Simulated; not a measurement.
**PH2Br (singlet): from a generated start to a stationary point**

Aim: relax a generated start of PH2Br (singlet) and see which bonds hold.

Computed with an electronic-structure code, Gaussian basis. Level: RKS PBE0/def2-TZVP.

**1. The system as given**

4 atoms, charge 0, spin multiplicity 1.

Atoms are counted from 1 here; the program's logs count them from 0.

Bond lengths: P1–Br2 2.138 Å, P1–H3 1.340 Å, P1–H4 1.340 Å. Angles: Br2–P1–H3 114.0°, Br2–P1–H4 114.0°, H3–P1–H4 131.9°.

Coordinates:

```
P    -1.50379   -0.01161   -0.00191
Br    0.63464    0.00490    0.00080
H    -2.05917    1.20834   -0.00401
H    -2.04027   -1.23999   -0.00118
```

The start was built by rule and, where that kept it together, relaxed with GFN2-xTB. Sticks and bond lists go by distance. No spin-orbit coupling is included. 

**2. The run**

in.yaml reads:

```yaml
crystal:
  periodic: [false, false, false]
  atoms:
    - {symbol: P, position_ang: [-1.503795, -0.011609, -0.001906]}
    - {symbol: Br, position_ang: [0.634639, 0.004899, 0.000804]}
    - {symbol: H, position_ang: [-2.059166, 1.208339, -0.004012]}
    - {symbol: H, position_ang: [-2.040268, -1.239986, -0.001184]}
basis:
  gaussian: {orbitals: def2-TZVP}
hamiltonian: {xc: pbe0}
relax: {f_tol: 0.004, max_steps: 80}
```

Launch:

```
$ dft run in.yaml --threads 1 --pin off --events-out ev --progress --plain --max-ram 2176MiB
```

What does the calculation give? Wanted: energy gained; shift from the start; total energy; dipole moment.

As calculated:

| quantity | value |
| --- | --- |
| steps | 4 |
| energy gained | 0.090 eV |
| shift from the start (rms) | 0.059 Å |
| total energy | -79354.8075 eV |
| dipole moment | 0.88 D |

**Reading.** The bonds of the start are those of the end. P1–H3 went from 1.340 to 1.384 Å. No vibrations were run, so this is a stationary point, not a proven minimum, and this spin need not be the ground state's.

Time and hardware: the PBE0/def2-TZVP run behind this (4 atoms in its input) needed 15 s (wall time) on one thread of Intel Xeon Platinum 8259CL. The host was shared, and the program was a development build.
